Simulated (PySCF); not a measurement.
# C2H5F3OSi: core binding energies at several levels of theory

Aim: compute the core binding energies of C2H5F3OSi (`CO[SiH2]C(F)(F)F`) at several levels, and see how far they spread and what each costs.

Programs: PySCF 2.14.0, with density-fitted response routines of our own. Each step states its level of theory. These are calculated values for one molecule in the gas phase, unless marked as measured. Atoms count from 0, in the outputs and in this text.

**1. The starting structure**

12 atoms, charge 0, multiplicity 1; geometry from: GFN2-xTB. The atoms were then displaced at random by about 0.01 Å, so the start is not that level's minimum.

Bonds of the start (Å): C0–O1 1.43, O1–Si2 1.61, Si2–C3 1.88, C3–F4 1.36, C3–F5 1.35, C3–F6 1.37, C0–H7 1.08, C0–H8 1.11, C0–H9 1.08, Si2–H10 1.46, Si2–H11 1.48.

**2. Optimising the geometry at PBE0-D3(BJ)/def2-SVP**

What the job is given:

```
{"job": {"xc": "PBE0", "basis": "def2-SVP", "d3": "d3bj", "grid": 1, "shake": 0.01, "kind": "geom"}, "charge": 0, "multiplicity": 1}
C      2.109420    -0.342420    -0.216210
O      0.687980    -0.325310    -0.085840
Si    -0.300890     0.556190     0.828690
C     -1.963730    -0.176480     0.331840
F     -2.147310    -1.487200     0.635560
F     -2.282390    -0.066800    -0.978780
F     -2.986840     0.463470     0.978210
H      2.361470    -1.009190    -1.021800
H      2.446440     0.685700    -0.458830
H      2.560910    -0.636290     0.719370
H     -0.319670     1.975780     0.509670
H     -0.125700     0.334290     2.278520
```

The run is started by

```console
$ OMP_NUM_THREADS=1 python probes_run.py task.json out
```

One launch serves the whole session: the jobs run in the order shown.

Log:

```text
step   0  E = -742.47254877  max force = 0.057540
step   1  E = -742.47760056  max force = 0.023132
step   2  E = -742.47895230  max force = 0.007508
step   3  E = -742.47951459  max force = 0.003824
step   4  E = -742.47970131  max force = 0.001640
step   5  E = -742.47976105  max force = 0.000820
step   6  E = -742.47977641  max force = 0.000759
step   7  E = -742.47978606  max force = 0.001042
step   8  E = -742.47978486  max force = 0.001468
step   9  E = -742.47980664  max force = 0.001119
step  10  E = -742.47983794  max force = 0.000484
step  11  E = -742.47984166  max force = 0.000311
optimisation converged
```

It took 88 s on 1 thread of Arm Neoverse V1, shared host; peak memory 0.5 GiB.

Along the way:

```tsv
step	energy from step 0 (eV)	largest force component (eV/Å)
0	0.0000	2.9588
1	-0.1375	1.1895
2	-0.1742	0.3861
3	-0.1895	0.1966
4	-0.1946	0.0843
5	-0.1963	0.0422
6	-0.1967	0.0390
7	-0.1969	0.0536
8	-0.1969	0.0755
9	-0.1975	0.0575
10	-0.1983	0.0249
11	-0.1984	0.0160
```

Close pairs (by a distance rule), those that changed most:

```tsv
bond	before (Å)	after (Å)	change (Å)
Si2–C3	1.884	1.925	+0.041
O1–Si2	1.610	1.650	+0.041
Si2–H10	1.455	1.491	+0.036
C0–O1	1.428	1.402	-0.026
C0–H9	1.080	1.105	+0.025
C3–F6	1.369	1.345	-0.024
C0–H7	1.076	1.100	+0.024
C3–F4	1.358	1.339	-0.019
```

The end geometry stands in the next job.

```tsv
at the end point	value
point group (found at 0.08 Å tolerance)	C1
rotational constants (GHz, main isotopes)	4.251, 1.202, 1.145
dipole moment (D)	3.21
```

**3. X-ray photoelectron lines: SCAN, X2C**

What the job is given:

```
{"job": {"kind": "xps"}, "charge": 0, "multiplicity": 1}
C      2.169967    -0.051856    -0.036730
O      0.797946    -0.336252    -0.084701
Si    -0.393584     0.399444     0.788467
C     -2.035823    -0.380020     0.156047
F     -2.112896    -1.694746     0.397155
F     -2.207453    -0.203182    -1.159602
F     -3.077932     0.201188     0.776713
H      2.690840    -0.724385    -0.733517
H      2.384670     0.988771    -0.339876
H      2.590399    -0.213041     0.972317
H     -0.462330     1.867550     0.534796
H     -0.290572     0.124527     2.250323
```

Level: delta-SCF UKS SCAN, pcX-2 on the ionised atom, pcseg-1 elsewhere, spin-free X2C.

Log:

```text
ground state, core basis on atom 0 (C), 158 functions
  cycle   1  E = -744.00690118  |g| = 9.36e-01
  cycle   2  E = -743.55940390  |g| = 1.82e+00
  cycle   3  E = -744.15697208  |g| = 1.56e-01
  cycle   4  E = -744.15997423  |g| = 1.02e-01
  cycle   5  E = -744.16175686  |g| = 1.27e-02
  cycle   6  E = -744.16178377  |g| = 3.99e-03
  cycle   7  E = -744.16178561  |g| = 2.21e-03
  cycle   8  E = -744.16178663  |g| = 3.16e-04
  E(ground) = -744.19053844 Eh
hole in C 1s of atom 0
  cycle   1  E = -732.85086475  |g| = 1.49e+00
  cycle   2  E = -730.63706813  |g| = 2.39e+00
  cycle   3  E = -733.14468763  |g| = 7.65e-01
  cycle   4  E = -733.33037382  |g| = 4.26e-01
  cycle   5  E = -733.39019229  |g| = 1.35e-01
  cycle   6  E = -733.39644026  |g| = 3.68e-02
  cycle   7  E = -733.39692883  |g| = 1.31e-02
  cycle   8  E = -733.39698072  |g| = 7.60e-03
  cycle   9  E = -733.39700237  |g| = 2.19e-03
  cycle  10  E = -733.39700516  |g| = 1.02e-03
  cycle  11  E = -733.39700620  |g| = 3.13e-04
  E(ion) = -733.42552829 Eh   <S^2> = 0.7716   hole on atom = 1.000   binding energy = 292.931 eV
ground state, core basis on atom 1 (O), 158 functions
  cycle   1  E = -744.19381157  |g| = 9.97e-02
  cycle   2  E = -744.19299051  |g| = 8.04e-02
  cycle   3  E = -744.19355808  |g| = 5.98e-02
  cycle   4  E = -744.19416733  |g| = 5.73e-03
  cycle   5  E = -744.19417644  |g| = 1.31e-03
  cycle   6  E = -744.19417568  |g| = 3.31e-04
  E(ground) = -744.22094032 Eh
hole in O 1s of atom 1
  cycle   1  E = -723.57288382  |g| = 2.23e+00
  cycle   2  E = -723.08819779  |g| = 2.22e+00
  cycle   3  E = -724.34214126  |g| = 4.25e-01
  cycle   4  E = -724.37857371  |g| = 2.34e-01
  cycle   5  E = -724.39511568  |g| = 7.86e-02
  cycle   6  E = -724.39703362  |g| = 1.44e-02
  cycle   7  E = -724.39711023  |g| = 5.45e-03
  cycle   8  E = -724.39712028  |g| = 2.16e-03
  cycle   9  E = -724.39712070  |g| = 9.60e-04
  cycle  10  E = -724.39712244  |g| = 1.68e-04
  E(ion) = -724.42462277 Eh   <S^2> = 0.7620   hole on atom = 1.000   binding energy = 538.685 eV
ground state, core basis on atom 2 (Si), 169 functions
  cycle   1  E = -744.26050347  |g| = 2.98e-01
  cycle   2  E = -744.25813674  |g| = 1.43e-01
  cycle   3  E = -744.25631028  |g| = 1.70e-01
  cycle   4  E = -744.26165238  |g| = 1.42e-02
  cycle   5  E = -744.26168223  |g| = 3.28e-03
  cycle   6  E = -744.26168301  |g| = 7.94e-04
  cycle   7  E = -744.26168241  |g| = 1.99e-04
  E(ground) = -744.24955768 Eh
hole in Si 1s of atom 2
  cycle   1  E = -675.29377675  |g| = 4.35e+00
  cycle   2  E = -675.33004550  |g| = 2.20e+00
  cycle   3  E = -675.91366168  |g| = 9.54e-01
  cycle   4  E = -676.26856582  |g| = 4.50e-01
  cycle   5  E = -676.32962690  |g| = 1.64e-01
  cycle   6  E = -676.34082898  |g| = 5.43e-02
  cycle   7  E = -676.34162789  |g| = 2.40e-02
  cycle   8  E = -676.34181052  |g| = 6.98e-03
  cycle   9  E = -676.34183092  |g| = 1.76e-03
  cycle  10  E = -676.34183152  |g| = 9.54e-04
  cycle  11  E = -676.34183044  |g| = 2.17e-04
  E(ion) = -676.33932232 Eh   <S^2> = 0.7524   hole on atom = 1.000   binding energy = 1847.932 eV
hole in Si 2p of atom 2
  cycle   1  E = -739.95600490  |g| = 1.23e+00
  cycle   2  E = -739.81317998  |g| = 1.15e+00
  cycle   3  E = -740.19837025  |g| = 4.24e-01
  cycle   4  E = -740.26319241  |g| = 1.51e-01
  cycle   5  E = -740.27038491  |g| = 5.86e-02
  cycle   6  E = -740.27168413  |g| = 2.29e-02
  cycle   7  E = -740.27185793  |g| = 6.29e-03
  cycle   8  E = -740.27187156  |g| = 2.17e-03
  cycle   9  E = -740.27187199  |g| = 6.26e-04
  cycle  10  E = -740.27187302  |g| = 2.40e-04
  E(ion) = -740.27300354 Eh   <S^2> = 0.7519   hole on atom = 1.003   binding energy = 108.208 eV
  2p3/2 = 108.028 eV   2p1/2 = 108.653 eV
ground state, core basis on atom 3 (C), 158 functions
  cycle   1  E = -744.17343281  |g| = 6.69e-02
  cycle   2  E = -744.17329651  |g| = 4.77e-02
  cycle   3  E = -744.17352250  |g| = 3.40e-02
  cycle   4  E = -744.17371696  |g| = 4.82e-03
  cycle   5  E = -744.17372318  |g| = 2.09e-03
  cycle   6  E = -744.17372502  |g| = 3.05e-04
  E(ground) = -744.20165363 Eh
hole in C 1s of atom 3
  cycle   1  E = -732.69748109  |g| = 1.50e+00
  cycle   2  E = -724.97969446  |g| = 3.54e+00
  cycle   3  E = -732.83117457  |g| = 9.45e-01
  cycle   4  E = -733.12517319  |g| = 5.50e-01
  cycle   5  E = -733.22612411  |g| = 1.76e-01
  cycle   6  E = -733.23440274  |g| = 8.78e-02
  cycle   7  E = -733.23710338  |g| = 2.93e-02
  cycle   8  E = -733.23735353  |g| = 1.03e-02
  cycle   9  E = -733.23739783  |g| = 2.33e-03
  cycle  10  E = -733.23740130  |g| = 1.40e-03
  cycle  11  E = -733.23740138  |g| = 7.08e-04
  cycle  12  E = -733.23740322  |g| = 1.85e-04
  E(ion) = -733.26858664 Eh   <S^2> = 0.7705   hole on atom = 1.000   binding energy = 297.504 eV
ground state, core basis on atom 4 (F), 158 functions
  cycle   1  E = -744.20506217  |g| = 1.19e-01
  cycle   2  E = -744.20454297  |g| = 7.43e-02
  cycle   3  E = -744.20462435  |g| = 7.01e-02
  cycle   4  E = -744.20529535  |g| = 3.11e-03
  cycle   5  E = -744.20529582  |g| = 1.06e-03
  cycle   6  E = -744.20529800  |g| = 2.04e-04
  E(ground) = -744.23675516 Eh
hole in F 1s of atom 4
  cycle   1  E = -717.81755217  |g| = 2.58e+00
  cycle   2  E = -716.05674213  |g| = 2.63e+00
  cycle   3  E = -718.02095262  |g| = 1.19e+00
  cycle   4  E = -718.65660854  |g| = 3.79e-01
  cycle   5  E = -718.68739830  |g| = 2.09e-01
  cycle   6  E = -718.70228524  |g| = 5.99e-02
  cycle   7  E = -718.70347299  |g| = 2.51e-02
  cycle   8  E = -718.70366719  |g| = 5.89e-03
  cycle   9  E = -718.70367890  |g| = 1.72e-03
  cycle  10  E = -718.70368084  |g| = 7.27e-04
  cycle  11  E = -718.70367983  |g| = 3.52e-04
  E(ion) = -718.74228554 Eh   <S^2> = 0.7573   hole on atom = 1.000   binding energy = 693.740 eV
```

Run time: 41 s. Hardware: 1 thread of Arm Neoverse V1, shared host; peak memory 0.56 GiB.

The holes in one table. −ε is the ground-state orbital energy:

```tsv
hole	stands for	environment	ΔSCF (eV; 2p as the shell's mean)	−ε (eV)	⟨S²⟩
C1s on C0	C0	methyl carbon bonded to O	292.93	275.4	0.772
O1s on O1	O1	oxygen bonded to C, Si	538.69	517.1	0.762
Si1s on Si2	Si2	silicon bonded to C, O, 2 H	1847.93	1794.5	0.752
Si2p on Si2	Si2	silicon bonded to C, O, 2 H	108.24	97.3	0.752
C1s on C3	C3	CF3 carbon	297.50	279.9	0.771
F1s on F4	F4, F5, F6	fluorine of a CF3 group	693.74	667.6	0.757
```

Each hole run stands for the others of its class of like atoms.

With the spin-orbit splitting: Si2 2p3/2 108.03, 2p1/2 108.65 eV. The table gives each 2p level as the mean over the whole 2p shell (two parts 2p3/2, one part 2p1/2), which differs a little from the single hole in the log.

**4. Core holes by ΔSCF: B3LYP, X2C**

The job, as its differences from that of step 3:

```diff
@@ -1,2 +1,2 @@
-{"job": {"kind": "xps"}, "charge": 0, "multiplicity": 1}
+{"job": {"kind": "xps", "xc": "B3LYP"}, "charge": 0, "multiplicity": 1}
 C      2.169967    -0.051856    -0.036730
```

Method: delta-SCF UKS B3LYP, pcX-2 on the ionised atom, pcseg-1 elsewhere, spin-free X2C.

Log:

```text
ground state, core basis on atom 0 (C), 158 functions
  cycle   1  E = -744.13952368  |g| = 9.86e-01
  cycle   2  E = -743.79537606  |g| = 1.71e+00
  cycle   3  E = -744.31183909  |g| = 1.18e-01
  cycle   4  E = -744.31329381  |g| = 8.24e-02
  cycle   5  E = -744.31447620  |g| = 8.27e-03
  cycle   6  E = -744.31448558  |g| = 1.85e-03
  cycle   7  E = -744.31448668  |g| = 5.85e-04
  cycle   8  E = -744.31448727  |g| = 2.38e-04
  E(ground) = -744.31476352 Eh
hole in C 1s of atom 0
  cycle   1  E = -733.00647583  |g| = 1.50e+00
  cycle   2  E = -731.71270760  |g| = 2.14e+00
  cycle   3  E = -733.45516949  |g| = 4.56e-01
  cycle   4  E = -733.51615336  |g| = 2.92e-01
  cycle   5  E = -733.54395940  |g| = 8.65e-02
  cycle   6  E = -733.54660873  |g| = 1.80e-02
  cycle   7  E = -733.54674341  |g| = 4.48e-03
  cycle   8  E = -733.54675320  |g| = 2.47e-03
  cycle   9  E = -733.54675645  |g| = 9.82e-04
  cycle  10  E = -733.54675797  |g| = 3.49e-04
  E(ion) = -733.54708230 Eh   <S^2> = 0.7609   hole on atom = 1.000   binding energy = 293.004 eV
ground state, core basis on atom 1 (O), 158 functions
  cycle   1  E = -744.34517851  |g| = 6.93e-02
  cycle   2  E = -744.34491546  |g| = 5.05e-02
  cycle   3  E = -744.34513684  |g| = 3.58e-02
  cycle   4  E = -744.34534736  |g| = 2.15e-03
  cycle   5  E = -744.34534828  |g| = 5.05e-04
  cycle   6  E = -744.34534865  |g| = 1.15e-04
  E(ground) = -744.34562507 Eh
hole in O 1s of atom 1
  cycle   1  E = -723.73971690  |g| = 2.24e+00
  cycle   2  E = -723.38038283  |g| = 2.18e+00
  cycle   3  E = -724.52855906  |g| = 3.21e-01
  cycle   4  E = -724.55387920  |g| = 1.15e-01
  cycle   5  E = -724.55764947  |g| = 4.40e-02
  cycle   6  E = -724.55823975  |g| = 6.52e-03
  cycle   7  E = -724.55825520  |g| = 1.82e-03
  cycle   8  E = -724.55825770  |g| = 4.77e-04
  E(ion) = -724.55844948 Eh   <S^2> = 0.7568   hole on atom = 1.000   binding energy = 538.436 eV
ground state, core basis on atom 2 (Si), 169 functions
  cycle   1  E = -744.38675401  |g| = 1.72e-01
  cycle   2  E = -744.38617115  |g| = 8.83e-02
  cycle   3  E = -744.38633308  |g| = 7.71e-02
  cycle   4  E = -744.38739682  |g| = 1.02e-02
  cycle   5  E = -744.38741220  |g| = 1.31e-03
  cycle   6  E = -744.38741256  |g| = 3.26e-04
  E(ground) = -744.38777058 Eh
hole in Si 1s of atom 2
  cycle   1  E = -675.45765359  |g| = 4.39e+00
  cycle   2  E = -675.76105082  |g| = 2.04e+00
  cycle   3  E = -676.28452816  |g| = 7.45e-01
  cycle   4  E = -676.46869876  |g| = 3.86e-01
  cycle   5  E = -676.51869626  |g| = 1.11e-01
  cycle   6  E = -676.52403385  |g| = 2.57e-02
  cycle   7  E = -676.52421927  |g| = 8.90e-03
  cycle   8  E = -676.52424649  |g| = 2.37e-03
  cycle   9  E = -676.52424848  |g| = 2.95e-04
  E(ion) = -676.52458821 Eh   <S^2> = 0.7518   hole on atom = 1.000   binding energy = 1846.651 eV
hole in Si 2p of atom 2
  cycle   1  E = -740.08944357  |g| = 1.23e+00
  cycle   2  E = -740.09042944  |g| = 1.01e+00
  cycle   3  E = -740.37341940  |g| = 3.01e-01
  cycle   4  E = -740.40432394  |g| = 1.13e-01
  cycle   5  E = -740.40851914  |g| = 3.68e-02
  cycle   6  E = -740.40905704  |g| = 1.06e-02
  cycle   7  E = -740.40909609  |g| = 2.27e-03
  cycle   8  E = -740.40909660  |g| = 5.82e-04
  cycle   9  E = -740.40909778  |g| = 2.10e-04
  E(ion) = -740.40943380 Eh   <S^2> = 0.7522   hole on atom = 1.002   binding energy = 108.256 eV
  2p3/2 = 108.076 eV   2p1/2 = 108.697 eV
ground state, core basis on atom 3 (C), 158 functions
  cycle   1  E = -744.32468129  |g| = 5.73e-02
  cycle   2  E = -744.32443449  |g| = 5.75e-02
  cycle   3  E = -744.32497242  |g| = 1.63e-02
  cycle   4  E = -744.32501373  |g| = 3.84e-03
  cycle   5  E = -744.32501652  |g| = 1.28e-03
  cycle   6  E = -744.32501586  |g| = 1.72e-04
  E(ground) = -744.32503127 Eh
hole in C 1s of atom 3
  cycle   1  E = -732.85385932  |g| = 1.50e+00
  cycle   2  E = -725.33691447  |g| = 3.50e+00
  cycle   3  E = -733.02963256  |g| = 8.94e-01
  cycle   4  E = -733.30478858  |g| = 4.72e-01
  cycle   5  E = -733.38183219  |g| = 1.47e-01
  cycle   6  E = -733.38866811  |g| = 5.83e-02
  cycle   7  E = -733.38996929  |g| = 1.56e-02
  cycle   8  E = -733.39003512  |g| = 6.89e-03
  cycle   9  E = -733.39005361  |g| = 1.50e-03
  cycle  10  E = -733.39005502  |g| = 7.70e-04
  cycle  11  E = -733.39005566  |g| = 3.73e-04
  E(ion) = -733.39008209 Eh   <S^2> = 0.7615   hole on atom = 1.000   binding energy = 297.555 eV
ground state, core basis on atom 4 (F), 158 functions
  cycle   1  E = -744.36365048  |g| = 8.55e-02
  cycle   2  E = -744.36337145  |g| = 5.91e-02
  cycle   3  E = -744.36365694  |g| = 3.84e-02
  cycle   4  E = -744.36385855  |g| = 2.39e-03
  cycle   5  E = -744.36385991  |g| = 8.27e-04
  cycle   6  E = -744.36385800  |g| = 1.27e-04
  E(ground) = -744.36408493 Eh
hole in F 1s of atom 4
  cycle   1  E = -717.98771009  |g| = 2.60e+00
  cycle   2  E = -717.89987196  |g| = 2.18e+00
  cycle   3  E = -718.81910206  |g| = 4.53e-01
  cycle   4  E = -718.84123573  |g| = 3.53e-01
  cycle   5  E = -718.88096507  |g| = 2.10e-02
  cycle   6  E = -718.88111030  |g| = 4.69e-03
  cycle   7  E = -718.88112207  |g| = 1.03e-03
  cycle   8  E = -718.88112115  |g| = 5.84e-04
  cycle   9  E = -718.88112180  |g| = 2.47e-04
  E(ion) = -718.88133393 Eh   <S^2> = 0.7550   hole on atom = 1.000   binding energy = 693.421 eV
```

Wall time 58 s (1 thread of Arm Neoverse V1, shared host); peak memory 0.69 GiB.

Binding energies by hole, beside the orbital energy of the ground state; the difference holds orbital relaxation and, for a density functional, its self-interaction error:

```tsv
hole	stands for	environment	ΔSCF (eV; 2p as the shell's mean)	−ε (eV)	⟨S²⟩
C1s on C0	C0	methyl carbon bonded to O	293.00	278.8	0.761
O1s on O1	O1	oxygen bonded to C, Si	538.44	521.3	0.757
Si1s on Si2	Si2	silicon bonded to C, O, 2 H	1846.65	1804.0	0.752
Si2p on Si2	Si2	silicon bonded to C, O, 2 H	108.28	99.9	0.752
C1s on C3	C3	CF3 carbon	297.56	283.3	0.761
F1s on F4	F4, F5, F6	fluorine of a CF3 group	693.42	673.0	0.755
```

Each hole run stands for the others of its class of like atoms.

With the spin-orbit splitting: Si2 2p3/2 108.08, 2p1/2 108.70 eV. The table gives each 2p level as the mean over the whole 2p shell (two parts 2p3/2, one part 2p1/2), which differs a little from the single hole in the log.

[end of part 1 of 4]
